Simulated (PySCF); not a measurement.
# SiHF3: spin-spin couplings and electronic excitations at several levels of theory

Aim: compute the spin-spin couplings and electronic excitations of SiHF3 (`F[SiH](F)F`) at several levels, and see how far they spread and what each costs.

Computed with PySCF 2.14.0, with density-fitted response routines of our own, on a single molecule in the gas phase. Atoms are numbered from 0 throughout.

## (1) The starting structure

5 atoms, charge 0, multiplicity 1; geometry from: GFN2-xTB. The atoms were then displaced at random by about 0.01 Å, so the start is not that level's minimum.

Bonds of the start (Å): F0–Si1 1.55, Si1–F2 1.59, Si1–F3 1.62, Si1–H4 1.42.

## (2) Geometry optimisation at PBE0-D3(BJ)/def2-SVP

The job: settings as JSON, then the geometry in Å.

```
{"job": {"xc": "PBE0", "basis": "def2-SVP", "d3": "d3bj", "grid": 1, "shake": 0.01, "kind": "geom"}, "charge": 0, "multiplicity": 1}
F     -0.424710     1.322090    -0.615810
Si    -0.015700    -0.002520     0.082800
F     -0.840470    -1.139470    -0.660260
F      1.531620    -0.221060    -0.332030
H     -0.217170     0.006980     1.487410
```

Launch:

```bash
$ OMP_NUM_THREADS=1 python probes_run.py task.json out
```

The driver reads the jobs from task.json and runs them one after another.

Log:

```text
step   0  E = -589.06365935  max force = 0.037880
step   1  E = -589.06544154  max force = 0.018510
step   2  E = -589.06767300  max force = 0.001934
step   3  E = -589.06773593  max force = 0.000568
step   4  E = -589.06775264  max force = 0.000261
step   5  E = -589.06776713  max force = 0.000533
step   6  E = -589.06780488  max force = 0.001244
step   7  E = -589.06782786  max force = 0.001124
step   8  E = -589.06785692  max force = 0.000198
step   9  E = -589.06785987  max force = 0.000088
optimisation converged
```

Run time: 10 s. Hardware: 1 thread of Arm Neoverse V2, shared host; peak memory 0.3 GiB.

Step by step:

```
step  energy from step 0 (eV)  largest force component (eV/Å)
   0                   0.0000                          1.9479
   1                  -0.0485                          0.9518
   2                  -0.1092                          0.0995
   3                  -0.1109                          0.0292
   4                  -0.1114                          0.0134
   5                  -0.1118                          0.0274
   6                  -0.1128                          0.0640
   7                  -0.1134                          0.0578
   8                  -0.1142                          0.0102
   9                  -0.1143                          0.0045
```

Distances of close pairs at the start and the end, largest changes first:

```
  bond  before (Å)  after (Å)  change (Å)
Si1–H4       1.419      1.466      +0.047
F0–Si1       1.552      1.599      +0.046
Si1–F3       1.617      1.599      -0.018
Si1–F2       1.589      1.599      +0.010
```

The next job starts from the end point, and lists it.

```
                         at the end point                value
  point group (found at 0.08 Å tolerance)                  C3v
rotational constants (GHz, main isotopes)  6.922, 6.910, 3.975
                        dipole moment (D)                 1.49
```

## (3) Spin-spin couplings: B3LYP/aug-cc-pVTZ-J

The job: settings as JSON, then the geometry in Å.

```
{"job": {"kind": "j", "xc": "B3LYP", "basis": "aug-cc-pVTZ-J"}, "charge": 0, "multiplicity": 1}
F     -0.131182     1.414772    -0.502896
Si     0.179740    -0.027689     0.112549
F     -0.653304    -1.110981    -0.717306
F      1.734744    -0.329817    -0.102254
H     -0.169754    -0.075885     1.535441
```

Level: B3LYP/aug-cc-pVTZ-J indirect spin-spin coupling, non-relativistic, gas phase.

Log:

```text
coarse grid: 5504 points
cycle   1  E = -589.8718498336  dE =  2.883e-01  |g| = 9.283e-01  |ddm| = 2.607e+00
cycle   2  E = -589.6423217109  dE =  2.295e-01  |g| = 1.591e+00  |ddm| = 1.420e+00
cycle   3  E = -589.9983437501  dE = -3.560e-01  |g| = 3.333e-02  |ddm| = 9.069e-01
cycle   4  E = -589.9984577776  dE = -1.140e-04  |g| = 1.369e-02  |ddm| = 3.580e-02
cycle   5  E = -589.9984803020  dE = -2.252e-05  |g| = 1.105e-03  |ddm| = 9.349e-03
cycle   6  E = -589.9984805262  dE = -2.242e-07  |g| = 4.801e-04  |ddm| = 1.189e-03
final grid: 52112 points
cycle   7  E = -589.9971480296  dE = -6.737e-05  |g| = 3.436e-03  |ddm| = 1.161e-01
cycle   8  E = -589.9971465335  dE =  1.496e-06  |g| = 4.525e-03  |ddm| = 4.609e-03
cycle   9  E = -589.9971491920  dE = -2.659e-06  |g| = 5.152e-04  |ddm| = 2.778e-03
cycle  10  E = -589.9971492233  dE = -3.130e-08  |g| = 8.706e-05  |ddm| = 3.440e-04
cycle  11  E = -589.9971492239  dE = -5.692e-10  |g| = 1.987e-05  |ddm| = 6.379e-05
converged SCF energy = -589.9971492239

Indirect spin-spin couplings (Hz)
  i      j    bonds     total        FC       PSO       DSO        SD
  0 F    1 Si   1    432.221   348.984    88.555    -0.379    -4.938
  0 F    2 F    2   -112.101   -54.183   -76.402    -1.254    19.738
  0 F    3 F    2   -112.240   -53.965   -76.799    -1.248    19.773
  0 F    4 H    2     96.944    99.693    -0.397    -1.640    -0.711
  1 Si   2 F    1    432.414   349.143    88.585    -0.379    -4.934
  1 Si   3 F    1    431.833   348.604    88.538    -0.379    -4.930
  1 Si   4 H    1   -424.111  -424.226     1.164    -0.561    -0.489
  2 F    3 F    2   -112.301   -54.176   -76.597    -1.251    19.724
  2 F    4 H    2     96.907    99.652    -0.393    -1.642    -0.710
  3 F    4 H    2     96.908    99.662    -0.406    -1.637    -0.711
```

It took 18 s on 1 thread of Arm Neoverse V2, shared host; peak memory 0.75 GiB.

Couplings of 1 Hz or more, nine at most for each number of bonds, with means over like pairs (isotopes 19F, 1H, 29Si):

```csv
pair,bonds,J (Hz),Fermi contact (Hz)
F0–Si1,1,432.2,348.9
Si1–H4,1,-424.1,-424.2
F0–F2,2,-112.2,-54.1
F0–H4,2,96.9,99.7
```

## (4) Indirect couplings: B3LYP/def2-TZVP

The job: settings as JSON, then the geometry in Å.

```
{"job": {"kind": "j", "xc": "B3LYP", "basis": "def2-TZVP"}, "charge": 0, "multiplicity": 1}
F     -0.131182     1.414772    -0.502896
Si     0.179740    -0.027689     0.112549
F     -0.653304    -1.110981    -0.717306
F      1.734744    -0.329817    -0.102254
H     -0.169754    -0.075885     1.535441
```

Method: B3LYP/def2-TZVP indirect spin-spin coupling, non-relativistic, gas phase.

Log:

```text
coarse grid: 5504 points
cycle   1  E = -589.8667518753  dE =  3.078e-01  |g| = 9.264e-01  |ddm| = 1.953e+00
cycle   2  E = -589.6370401390  dE =  2.297e-01  |g| = 1.582e+00  |ddm| = 1.044e+00
cycle   3  E = -589.9958301016  dE = -3.588e-01  |g| = 2.597e-02  |ddm| = 6.488e-01
cycle   4  E = -589.9959076690  dE = -7.757e-05  |g| = 1.165e-02  |ddm| = 2.799e-02
cycle   5  E = -589.9959256077  dE = -1.794e-05  |g| = 9.862e-04  |ddm| = 7.984e-03
cycle   6  E = -589.9959258090  dE = -2.013e-07  |g| = 4.279e-04  |ddm| = 1.083e-03
final grid: 52112 points
cycle   7  E = -589.9976826392  dE = -2.503e-05  |g| = 1.053e-03  |ddm| = 8.805e-03
cycle   8  E = -589.9976825798  dE =  5.941e-08  |g| = 1.170e-03  |ddm| = 7.895e-04
cycle   9  E = -589.9976827592  dE = -1.794e-07  |g| = 2.574e-04  |ddm| = 5.352e-04
cycle  10  E = -589.9976827679  dE = -8.755e-09  |g| = 2.896e-05  |ddm| = 9.634e-05
cycle  11  E = -589.9976827680  dE = -4.991e-11  |g| = 2.146e-05  |ddm| = 1.795e-05
converged SCF energy = -589.9976827680

Indirect spin-spin couplings (Hz)
  i      j    bonds     total        FC       PSO       DSO        SD
  0 F    1 Si   1    411.346   326.119    90.803    -0.390    -5.185
  0 F    2 F    2   -131.868   -68.770   -81.713    -1.233    19.849
  0 F    3 F    2   -132.099   -68.641   -82.118    -1.226    19.886
  0 F    4 H    2     84.010    87.719    -1.457    -1.620    -0.631
  1 Si   2 F    1    411.504   326.244    90.834    -0.390    -5.183
  1 Si   3 F    1    410.953   325.734    90.787    -0.390    -5.178
  1 Si   4 H    1   -335.039  -335.150     1.240    -0.558    -0.571
  2 F    3 F    2   -132.108   -68.800   -81.914    -1.230    19.835
  2 F    4 H    2     83.978    87.683    -1.453    -1.622    -0.630
  3 F    4 H    2     83.981    87.694    -1.464    -1.618    -0.631
```

Run time: 8.2 s. Hardware: 1 thread of Arm Neoverse V2, shared host; peak memory 0.54 GiB.

This basis has no tight s functions, so the Fermi-contact terms are rough.

Key values: J(F0,Si1) 411.3 Hz, J(Si1,H4) -335.0 Hz, J(F0,F2) -132.0 Hz (means over like pairs).

## (5) Spin-spin couplings: B3LYP/cc-pVTZ

The job: settings as JSON, then the geometry in Å.

```
{"job": {"kind": "j", "xc": "B3LYP", "basis": "cc-pVTZ"}, "charge": 0, "multiplicity": 1}
F     -0.131182     1.414772    -0.502896
Si     0.179740    -0.027689     0.112549
F     -0.653304    -1.110981    -0.717306
F      1.734744    -0.329817    -0.102254
H     -0.169754    -0.075885     1.535441
```

With the program's defaults for keys left out, this is: B3LYP/cc-pVTZ indirect spin-spin coupling, non-relativistic, gas phase.

Log:

```text
coarse grid: 5504 points
cycle   1  E = -589.8420199776  dE =  3.154e-01  |g| = 9.392e-01  |ddm| = 3.936e+00
cycle   2  E = -589.6172399747  dE =  2.248e-01  |g| = 1.586e+00  |ddm| = 2.260e+00
cycle   3  E = -589.9735436555  dE = -3.563e-01  |g| = 2.491e-02  |ddm| = 1.372e+00
cycle   4  E = -589.9736239773  dE = -8.032e-05  |g| = 1.067e-02  |ddm| = 4.276e-02
cycle   5  E = -589.9736402529  dE = -1.628e-05  |g| = 1.084e-03  |ddm| = 1.538e-02
cycle   6  E = -589.9736404928  dE = -2.400e-07  |g| = 4.362e-04  |ddm| = 2.228e-03
final grid: 52112 points
cycle   7  E = -589.9723538000  dE = -2.311e-05  |g| = 3.076e-03  |ddm| = 2.519e-02
cycle   8  E = -589.9723522267  dE =  1.573e-06  |g| = 4.589e-03  |ddm| = 6.713e-03
cycle   9  E = -589.9723550121  dE = -2.785e-06  |g| = 1.435e-04  |ddm| = 4.109e-03
cycle  10  E = -589.9723550146  dE = -2.508e-09  |g| = 3.854e-05  |ddm| = 1.610e-04
cycle  11  E = -589.9723550147  dE = -1.424e-10  |g| = 2.280e-05  |ddm| = 5.578e-05
converged SCF energy = -589.9723550147

Indirect spin-spin couplings (Hz)
  i      j    bonds     total        FC       PSO       DSO        SD
  0 F    1 Si   1    375.083   291.611    88.941    -0.393    -5.076
  0 F    2 F    2   -122.691   -58.973   -83.073    -1.230    20.585
  0 F    3 F    2   -123.048   -58.973   -83.468    -1.224    20.616
  0 F    4 H    2     77.834    82.297    -2.058    -1.622    -0.782
  1 Si   2 F    1    375.225   291.720    88.972    -0.393    -5.074
  1 Si   3 F    1    374.695   291.234    88.925    -0.393    -5.071
  1 Si   4 H    1   -315.331  -315.591     1.091    -0.550    -0.280
  2 F    3 F    2   -122.907   -58.986   -83.267    -1.227    20.573
  2 F    4 H    2     77.854    82.314    -2.055    -1.624    -0.782
  3 F    4 H    2     77.814    82.280    -2.065    -1.619    -0.782
```

It took 8.4 s on 1 thread of Arm Neoverse V2, shared host; peak memory 0.54 GiB.

This basis has no tight s functions, so the Fermi-contact terms are rough.

In short: J(F0,Si1) 375.0 Hz, J(Si1,H4) -315.3 Hz, J(F0,F2) -122.9 Hz (means over like pairs).

## (6) J couplings: B3LYP/6-31G*

The job: settings as JSON, then the geometry in Å.

```
{"job": {"kind": "j", "xc": "B3LYP", "basis": "6-31G*"}, "charge": 0, "multiplicity": 1}
F     -0.131182     1.414772    -0.502896
Si     0.179740    -0.027689     0.112549
F     -0.653304    -1.110981    -0.717306
F      1.734744    -0.329817    -0.102254
H     -0.169754    -0.075885     1.535441
```

Method: B3LYP/6-31G* indirect spin-spin coupling, non-relativistic, gas phase.

Log:

```text
coarse grid: 5504 points
cycle   1  E = -589.6590222701  dE =  3.457e-01  |g| = 9.393e-01  |ddm| = 2.052e+00
cycle   2  E = -589.4518431175  dE =  2.072e-01  |g| = 1.490e+00  |ddm| = 1.492e+00
cycle   3  E = -589.8043002610  dE = -3.525e-01  |g| = 1.337e-02  |ddm| = 9.155e-01
cycle   4  E = -589.8043433166  dE = -4.306e-05  |g| = 4.946e-03  |ddm| = 2.266e-02
cycle   5  E = -589.8043490734  dE = -5.757e-06  |g| = 5.135e-04  |ddm| = 5.327e-03
final grid: 52112 points
cycle   6  E = -589.7960045324  dE = -3.873e-06  |g| = 3.654e-03  |ddm| = 8.522e-03
cycle   7  E = -589.7960021133  dE =  2.419e-06  |g| = 5.414e-03  |ddm| = 5.235e-03
cycle   8  E = -589.7960066847  dE = -4.571e-06  |g| = 7.331e-05  |ddm| = 3.078e-03
cycle   9  E = -589.7960066859  dE = -1.253e-09  |g| = 2.557e-05  |ddm| = 1.101e-04
cycle  10  E = -589.7960066860  dE = -7.662e-11  |g| = 1.610e-05  |ddm| = 2.391e-05
converged SCF energy = -589.7960066860

Indirect spin-spin couplings (Hz)
  i      j    bonds     total        FC       PSO       DSO        SD
  0 F    1 Si   1    285.570   214.870    74.476    -0.438    -3.338
  0 F    2 F    2    -79.992    -8.553   -87.458    -1.125    17.144
  0 F    3 F    2    -80.027    -8.296   -87.781    -1.119    17.169
  0 F    4 H    2     78.460    82.304    -2.022    -1.527    -0.294
  1 Si   2 F    1    285.645   214.920    74.500    -0.438    -3.337
  1 Si   3 F    1    285.217   214.531    74.458    -0.438    -3.333
  1 Si   4 H    1   -326.117  -325.402     0.558    -0.584    -0.688
  2 F    3 F    2    -80.118    -8.517   -87.613    -1.122    17.135
  2 F    4 H    2     78.466    82.308    -2.020    -1.529    -0.294
  3 F    4 H    2     78.411    82.255    -2.027    -1.525    -0.293
```

Run time: 3 s. Hardware: 1 thread of Arm Neoverse V2, shared host; peak memory 0.36 GiB.

The basis is not made for couplings: without tight functions at the nuclei these values are rough.

Key values: J(Si1,H4) -326.1 Hz, J(F0,Si1) 285.5 Hz, J(F0,F2) -80.0 Hz (means over like pairs).

## (7) Ultraviolet spectrum: HF/def2-SVPD

The job: settings as JSON, then the geometry in Å.

```
{"job": {"kind": "uv", "xc": "HF", "basis": "def2-SVPD", "ip": true}, "charge": 0, "multiplicity": 1}
F     -0.131182     1.414772    -0.502896
Si     0.179740    -0.027689     0.112549
F     -0.653304    -1.110981    -0.717306
F      1.734744    -0.329817    -0.102254
H     -0.169754    -0.075885     1.535441
```

Level: TDDFT HF/def2-SVPD, vertical, gas phase, core orbitals frozen in the response.

Log:

```text
final grid: 52112 points
cycle   1  E = -587.6157242321  dE =  6.041e-02  |g| = 6.902e-01  |ddm| = 2.696e+00
cycle   2  E = -587.6855461665  dE = -6.982e-02  |g| = 3.868e-01  |ddm| = 1.397e+00
cycle   3  E = -587.7094072586  dE = -2.386e-02  |g| = 4.505e-02  |ddm| = 2.912e-01
cycle   4  E = -587.7099183342  dE = -5.111e-04  |g| = 8.022e-03  |ddm| = 1.104e-01
cycle   5  E = -587.7099451908  dE = -2.686e-05  |g| = 1.290e-03  |ddm| = 4.179e-02
cycle   6  E = -587.7099460650  dE = -8.742e-07  |g| = 2.841e-04  |ddm| = 4.837e-03
cycle   7  E = -587.7099461168  dE = -5.181e-08  |g| = 5.175e-05  |ddm| = 9.322e-04
cycle   8  E = -587.7099461182  dE = -1.397e-09  |g| = 1.248e-05  |ddm| = 2.078e-04
cycle   9  E = -587.7099461183  dE = -3.570e-11  |g| = 4.368e-06  |ddm| = 2.082e-05
converged SCF energy = -587.7099461183

Static polarisability (au): isotropic 21.106, principal 20.970 20.979 21.367

Singlet excitations
state   eV       nm        f      main configurations
  1  12.0072    103.3   0.20547   H->L+1 0.85
  2  12.0113    103.2   0.20559   H->L+2 0.84
  3  12.8751     96.3   0.31357   H->L+3 0.57, H->L 0.36
  4  13.2368     93.7   0.34004   H->L 0.57, H->L+3 0.28
  5  14.0432     88.3   0.00000   H-1->L 0.41, H-1->L+3 0.17
  6  14.4440     85.8   0.07632   H-3->L 0.29, H-3->L+3 0.11
  7  14.4491     85.8   0.07784   H-2->L 0.29, H-2->L+3 0.11
  8  14.6057     84.9   0.14198   H-1->L+1 0.40, H-5->L 0.12
  9  14.6068     84.9   0.14161   H-1->L+2 0.39, H-4->L 0.13
 10  15.1151     82.0   0.06691   H-2->L+1 0.26, H-3->L+2 0.25, H-6->L 0.14

Triplet excitations (Tamm-Dancoff, eV): 10.2664 10.2700 10.5367 12.2505
Vertical ionisation energy (delta-SCF) = 14.4095 eV
```

It took 2 s on 1 thread of Arm Neoverse V2, shared host; peak memory 0.36 GiB.

Frontier orbitals and where they lie:

| orbital | eV | atoms |
| --- | --- | --- |
| HOMO−3 | -18.50 | F2 50 %, F0 31 %, F3 15 % |
| HOMO−2 | -18.50 | F3 49 %, F0 33 %, F2 14 % |
| HOMO−1 | -18.10 | F3 34 %, F0 33 %, F2 33 % |
| HOMO | -15.56 | H4 39 %, Si1 33 %, F3 9 % |
| LUMO | 2.38 | Si1 77 %, F2 7 %, F0 7 % |
| LUMO+1 | 3.38 | Si1 30 %, H4 23 %, F2 16 % |
| LUMO+2 | 3.38 | Si1 30 %, H4 23 %, F3 16 % |

With each of the 10 states as a Gaussian band of 0.4 eV half-width at 1/e, the curve within the window shown has maxima at 103 nm (ε 17,000) L/(mol cm). Beyond the last state computed it falls off for lack of states. The curve at chosen wavelengths:

| nm | ε (L/mol/cm) |
| --- | --- |
| 100 | 9698 |
| 101 | 12067 |
| 102 | 15073 |
| 103 | 16721 |
| 104 | 15906 |
| 105 | 12932 |
| 106 | 9038 |
| 107 | 5471 |
| 108 | 2891 |

Ground-state properties from the same run:

| property | computed |
| --- | --- |
| dipole moment (D) | 1.78 |
| polarisability (Å³) | 3.13 |
| HOMO–LUMO gap (eV) | 17.94 |
| −ε(HOMO) (eV) | 15.56 |

## (8) Ultraviolet spectrum: LDA/def2-SVPD

The job: settings as JSON, then the geometry in Å.

```
{"job": {"kind": "uv", "xc": "LDA", "basis": "def2-SVPD", "ip": true}, "charge": 0, "multiplicity": 1}
F     -0.131182     1.414772    -0.502896
Si     0.179740    -0.027689     0.112549
F     -0.653304    -1.110981    -0.717306
F      1.734744    -0.329817    -0.102254
H     -0.169754    -0.075885     1.535441
```

Level: TDDFT LDA/def2-SVPD, vertical, gas phase, core orbitals frozen in the response.

Log:

```text
coarse grid: 5504 points
cycle   1  E = -586.3274950641  dE =  3.289e-01  |g| = 7.398e-01  |ddm| = 2.973e+00
cycle   2  E = -585.9967421079  dE =  3.308e-01  |g| = 1.618e+00  |ddm| = 1.910e+00
cycle   3  E = -586.4219509090  dE = -4.252e-01  |g| = 3.767e-02  |ddm| = 1.211e+00
cycle   4  E = -586.4222607604  dE = -3.099e-04  |g| = 1.596e-02  |ddm| = 1.380e-01
cycle   5  E = -586.4223212146  dE = -6.045e-05  |g| = 2.554e-03  |ddm| = 2.780e-02
cycle   6  E = -586.4223225247  dE = -1.310e-06  |g| = 4.103e-04  |ddm| = 3.433e-03
final grid: 52112 points
cycle   7  E = -586.4546037886  dE = -1.103e-05  |g| = 1.048e-03  |ddm| = 2.108e-02
cycle   8  E = -586.4546034003  dE =  3.883e-07  |g| = 1.868e-03  |ddm| = 3.252e-03
cycle   9  E = -586.4546039585  dE = -5.581e-07  |g| = 2.526e-04  |ddm| = 1.498e-03
cycle  10  E = -586.4546039691  dE = -1.059e-08  |g| = 5.442e-05  |ddm| = 3.819e-04
cycle  11  E = -586.4546039695  dE = -4.414e-10  |g| = 3.043e-05  |ddm| = 6.908e-05
converged SCF energy = -586.4546039695

Static polarisability (au): isotropic 26.340, principal 26.215 26.227 26.579

Singlet excitations
state   eV       nm        f      main configurations
  1   9.7958    126.6   0.08178   H->L 0.60, H->L+2 0.18, H->L+1 0.13
  2   9.8106    126.4   0.07204   H->L+1 0.54, H->L 0.27, H->L+2 0.10
  3   9.8147    126.3   0.07167   H->L+2 0.63, H->L+1 0.24
  4  10.1800    121.8   0.00004   H-1->L 0.48, H-1->L+2 0.32, H-1->L+1 0.18
  5  10.2688    120.7   0.01129   H-1->L+1 0.38, H-1->L 0.36, H-1->L+2 0.08
  6  10.2721    120.7   0.01064   H-1->L+2 0.48, H-1->L+1 0.29
  7  10.5420    117.6   0.00001   H-2->L+2 0.26, H-3->L 0.25, H-3->L+1 0.22
  8  10.5876    117.1   0.00233   H-2->L+1 0.35, H-3->L+2 0.28, H-2->L 0.15
  9  10.5879    117.1   0.00317   H-3->L+1 0.32, H-2->L+2 0.31, H-3->L 0.15
 10  10.7335    115.5   0.01381   H->L+3 0.47, H-2->L 0.17, H-3->L+1 0.13

Triplet excitations (Tamm-Dancoff, eV): 9.0720 9.0770 9.1101 9.9512
Vertical ionisation energy (delta-SCF) = 13.7587 eV
```

Wall time 13 s (1 thread of Arm Neoverse V2, shared host); peak memory 0.36 GiB.

This run: HOMO -9.87 eV, LUMO -0.47 eV; lowest singlet 9.80 eV.

## (9) TDDFT and polarisability: PBE/def2-SVPD

The job: settings as JSON, then the geometry in Å.

```
{"job": {"kind": "uv", "xc": "PBE", "basis": "def2-SVPD", "ip": true}, "charge": 0, "multiplicity": 1}
F     -0.131182     1.414772    -0.502896
Si     0.179740    -0.027689     0.112549
F     -0.653304    -1.110981    -0.717306
F      1.734744    -0.329817    -0.102254
H     -0.169754    -0.075885     1.535441
```

Level: TDDFT PBE/def2-SVPD, vertical, gas phase, core orbitals frozen in the response.

Log:

```text
coarse grid: 5504 points
cycle   1  E = -588.8654719563  dE =  3.432e-01  |g| = 8.021e-01  |ddm| = 2.953e+00
cycle   2  E = -588.4989109324  dE =  3.666e-01  |g| = 1.703e+00  |ddm| = 1.992e+00
cycle   3  E = -588.9754473618  dE = -4.765e-01  |g| = 3.880e-02  |ddm| = 1.280e+00
cycle   4  E = -588.9758422607  dE = -3.949e-04  |g| = 1.665e-02  |ddm| = 1.511e-01
cycle   5  E = -588.9759135815  dE = -7.132e-05  |g| = 2.713e-03  |ddm| = 2.960e-02
cycle   6  E = -588.9759151756  dE = -1.594e-06  |g| = 4.420e-04  |ddm| = 4.501e-03
final grid: 52112 points
cycle   7  E = -589.0702655464  dE = -1.303e-05  |g| = 2.836e-03  |ddm| = 3.088e-02
cycle   8  E = -589.0702621954  dE =  3.351e-06  |g| = 5.369e-03  |ddm| = 5.787e-03
cycle   9  E = -589.0702668182  dE = -4.623e-06  |g| = 1.571e-04  |ddm| = 3.837e-03
cycle  10  E = -589.0702668218  dE = -3.607e-09  |g| = 7.943e-05  |ddm| = 1.922e-04
cycle  11  E = -589.0702668228  dE = -1.002e-09  |g| = 1.562e-05  |ddm| = 6.600e-05
cycle  12  E = -589.0702668228  dE = -4.536e-11  |g| = 1.516e-06  |ddm| = 1.670e-05
converged SCF energy = -589.0702668228

Static polarisability (au): isotropic 26.205, principal 26.080 26.093 26.441

Singlet excitations
state   eV       nm        f      main configurations
  1   9.7594    127.0   0.07080   H->L 0.93
  2   9.8683    125.6   0.05872   H->L+1 0.91
  3   9.8721    125.6   0.05842   H->L+2 0.90
  4  10.0413    123.5   0.00001   H-1->L 0.99
  5  10.2461    121.0   0.00549   H-1->L+1 0.77, H-3->L 0.17
  6  10.2486    121.0   0.00489   H-1->L+2 0.77, H-2->L 0.18
  7  10.5316    117.7   0.00009   H-3->L+1 0.52, H-2->L+2 0.47
  8  10.5697    117.3   0.00003   H-2->L+1 0.27, H-3->L+2 0.25, H-2->L+2 0.24
  9  10.5711    117.3   0.00106   H-2->L+2 0.27, H-3->L+1 0.25, H-2->L+1 0.24
 10  10.6069    116.9   0.08426   H-2->L 0.75, H-1->L+2 0.11

Triplet excitations (Tamm-Dancoff, eV): 9.0433 9.0600 9.0638 9.8269
Vertical ionisation energy (delta-SCF) = 13.5972 eV
```

Wall time 22 s (1 thread of Arm Neoverse V2, shared host); peak memory 0.38 GiB.

Key values: HOMO -9.77 eV, LUMO -0.36 eV; lowest singlet 9.76 eV.

[end of part 1 of 2]
